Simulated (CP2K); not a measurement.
# InF3 (SMILES [F][In]([F])[F]): GFN1-xTB

What is the vertical singlet–triplet gap of InF3 at GFN1-xTB? 

The calculation is run with CP2K 2026.2.

7 further runs of the same task are left out: 2 that didn't finish, 5 set aside as unsound or not needed.

### Step 1. The molecule

InF3: 4 atoms, total charge 0, spin state singlet. SMILES: `[F][In]([F])[F]`. The shape comes from GFN2-xTB, which is rough for such elements, and wasn't checked as a minimum.

Bond lengths: In1–F2 1.964 Å, In1–F3 1.964 Å, In1–F4 1.963 Å. Angles: F2–In1–F3 119.8°, F2–In1–F4 120.1°, F3–In1–F4 120.2°.

### Step 2. Energy and gradient at GFN1-xTB

Input file calc.inp:

```
&GLOBAL
 PROJECT calc
 RUN_TYPE ENERGY_FORCE
 PRINT_LEVEL MEDIUM
&END GLOBAL

&FORCE_EVAL
 METHOD QS
 &DFT
  &QS
   METHOD XTB
   EPS_DEFAULT 1.0E-10
   &XTB
    GFN_TYPE 1
    CHECK_ATOMIC_CHARGES F
   &END XTB
  &END QS
  ! cluster boundary conditions
  &POISSON
   PERIODIC NONE
   POISSON_SOLVER ANALYTIC
  &END POISSON
  &SCF
   SCF_GUESS ATOMIC
   EPS_SCF 1.0E-06
   MAX_SCF 80
   &DIAGONALIZATION
    ALGORITHM STANDARD
   &END DIAGONALIZATION
   &MIXING
    METHOD BROYDEN_MIXING
    ALPHA 0.3
    NBUFFER 8
   &END MIXING
  &END SCF
  &PRINT
   &MOMENTS
    PERIODIC F
    REFERENCE COM
    MAX_MOMENT 1
   &END MOMENTS
   &MO ON
    ENERGIES T
    OCCUPATION_NUMBERS T
    NDIGITS 6
    &EACH
     QS_SCF 0
    &END EACH
    ADD_LAST NUMERIC
   &END MO
   &HIRSHFELD OFF
   &END HIRSHFELD
  &END PRINT
 &END DFT
 ! atoms, cell and kinds
 &SUBSYS
  ! box in angstrom
  &CELL
   ABC 11 11.4 8
   PERIODIC NONE
  &END CELL
  &COORD
   In    -0.001540    -0.001470    -0.001580
   F      1.962570    -0.026340     0.013780
   F     -0.954410     1.715570    -0.017320
   F     -1.006620    -1.687760     0.005120
  &END COORD
  &TOPOLOGY
   &CENTER_COORDINATES
   &END CENTER_COORDINATES
  &END TOPOLOGY
 &END SUBSYS
 &PRINT
  &FORCES ON
  &END FORCES
 &END PRINT
&END FORCE_EVAL
```

Launch:

```sh
OMP_NUM_THREADS=1 cp2k.psmp -i calc.inp -o calc.out
```

What it wrote:

```text
CP2K| version string:                                       CP2K version 2026.2
[...]
 GLOBAL| Method name                                                        CP2K
[...]
 GLOBAL| Run type                                                   ENERGY_FORCE
[...]
                             - Atoms:                                          4
[...]
                             - Spherical basis functions:                     21
[...]
 Number of electrons:                                                         24
[...]
     1 NoMix/Diag. 0.30E+00    0.0     2.00840377       -16.7318287866 -1.67E+01
[...]
    76 Broy./Diag. 0.30E+00    0.0     0.00000047       -16.9691137098 -2.43E-07
  *** SCF run converged in    76 steps ***
[...]
 TB_DIPOLE| Moment [Debye]         -0.00964628      -0.00899941      -0.00832631
 TB_DIPOLE| Derivative [a.u.]       0.00000000       0.00000000       0.00000000
[...]
 ENERGY| Total FORCE_EVAL ( QS ) energy [hartree]            -16.969114034690531
 FORCES| Atomic forces [hartree/bohr]
 FORCES|   Atom     x               y               z               |f|
 FORCES|      1  2.78028158E-04  2.19775703E-04  6.37619277E-05   3.60092488E-04
 FORCES|      2 -1.76739820E-02  1.92053620E-04 -1.40332140E-04   1.76755825E-02
 FORCES|      3  8.48670457E-03 -1.53830819E-02  1.38398732E-04   1.75693630E-02
 FORCES|      4  8.90924928E-03  1.49712525E-02 -6.18285196E-05   1.74217378E-02
 FORCES| Sum     9.19403442E-17  6.41847686E-17  1.62630326E-19
 FORCES| Total atomic force                                       1.12128221E-16
[...]
```

Wall time 1.1 s (1 thread of Intel Xeon 6975P-C (Granite Rapids), shared host); peak memory 0.19 GiB.

### Step 3. The triplet, same level

Input file calc.inp:

```
&global
  project_name calc
  run_type ENERGY_FORCE
  print_level MEDIUM
&end global

&force_eval
  method QS
  &dft
    charge 0
    multiplicity 3
    uks T
    ! Quickstep
    &qs
      method XTB
      eps_default 1.0E-10
      &xtb
        gfn_type 1
        check_atomic_charges F
      &end xtb
    &end qs
    ! cluster boundary conditions
    &poisson
      periodic NONE
      poisson_solver ANALYTIC
    &end poisson
    ! self-consistent field
    &scf
      scf_guess ATOMIC
      eps_scf 1.0E-06
      max_scf 40
      &ot ON
        minimizer CG
        preconditioner FULL_SINGLE_INVERSE
      &end ot
      &outer_scf
        eps_scf 1.0E-06
        max_scf 10
      &end outer_scf
    &end scf
    &print
      &moments
        periodic F
        reference COM
        max_moment 1
      &end moments
      &mo_cubes
        nlumo 3
        nhomo -1
        write_cube F
      &end mo_cubes
      &hirshfeld OFF
      &end hirshfeld
    &end print
  &end dft
  &subsys
    &cell
      abc [angstrom] 11 11.4 8
      periodic NONE
    &end cell
    &coord
      In    -0.001540    -0.001470    -0.001580
      F      1.962570    -0.026340     0.013780
      F     -0.954410     1.715570    -0.017320
      F     -1.006620    -1.687760     0.005120
    &end coord
    &topology
      &center_coordinates
      &end center_coordinates
    &end topology
  &end subsys
  ! extra output
  &print
    &forces ON
    &end forces
  &end print
&end force_eval
```

Launch:

```sh
OMP_NUM_THREADS=1 cp2k.psmp -i calc.inp -o calc.out
```

What it wrote:

```text
CP2K| version string:                                       CP2K version 2026.2
[...]
 GLOBAL| Method name                                                        CP2K
[...]
 GLOBAL| Run type                                                   ENERGY_FORCE
[...]
                             - Atoms:                                          4
[...]
                             - Spherical basis functions:                     21
[...]
 Number of electrons:                                                         13
[...]
     1 OT CG       0.80E-01    0.0     0.04896675       -16.7644150899 -1.68E+01
[...]
     6 OT CG       0.22E+00    0.0     0.00000085       -16.8321593212 -1.52E-10
  *** SCF run converged in     6 steps ***
[...]
 TB_DIPOLE| Moment [Debye]         -0.00556718      -0.00509997      -0.00693152
 TB_DIPOLE| Derivative [a.u.]       0.00000000       0.00000000       0.00000000
[...]
 ENERGY| Total FORCE_EVAL ( QS ) energy [hartree]            -16.832159321224971
 FORCES| Atomic forces [hartree/bohr]
 FORCES|   Atom     x               y               z               |f|
 FORCES|      1 -8.79347037E-05 -2.76922339E-04 -2.64717179E-04   3.93056839E-04
 FORCES|      2  4.64021268E-02 -1.64500814E-04  3.98722753E-04   4.64041314E-02
 FORCES|      3 -2.22068080E-02  4.08795036E-02 -3.32843037E-04   4.65229720E-02
 FORCES|      4 -2.41073841E-02 -4.04380805E-02  1.98837463E-04   4.70791234E-02
 FORCES| Sum    -1.38777878E-17 -1.38777878E-17  5.42101086E-20
 FORCES| Total atomic force                                       1.96262306E-17
[...]
```

Run time: 1.6 s. Hardware: 1 thread of Intel Xeon 6975P-C (Granite Rapids), shared host; peak memory 0.19 GiB.

### Step 4. Outcome

At GFN1-xTB:

| quantity | value |
| --- | --- |
| singlet: total energy | -16.96911 Eh |
| singlet: dipole moment (from atomic charges alone) | 0.02 D |
| singlet: HOMO energy | -13.92 eV |
| singlet: dispersion energy | -1.44 kJ/mol |
| singlet: largest force on an atom | 0.909 eV/Å |
| triplet: total energy | -16.83216 Eh |
| triplet: dipole moment (from atomic charges alone) | 0.01 D |
| triplet: HOMO energy (highest over α and β) | -10.55 eV |
| triplet: dispersion energy | -1.44 kJ/mol |
| triplet: largest force on an atom | 2.421 eV/Å |
| vertical energy of the triplet above the singlet | 3.727 eV |

What this shows: The method runs without spin polarisation, so open shells lack the exchange term that lowers high spin: such gaps come out too high and can have the wrong sign. The largest force (singlet) is 0.91 eV/Å: the shape isn't a stationary point for this species at this level. At this shape the triplet lies 3.73 eV (360 kJ/mol) above the singlet.
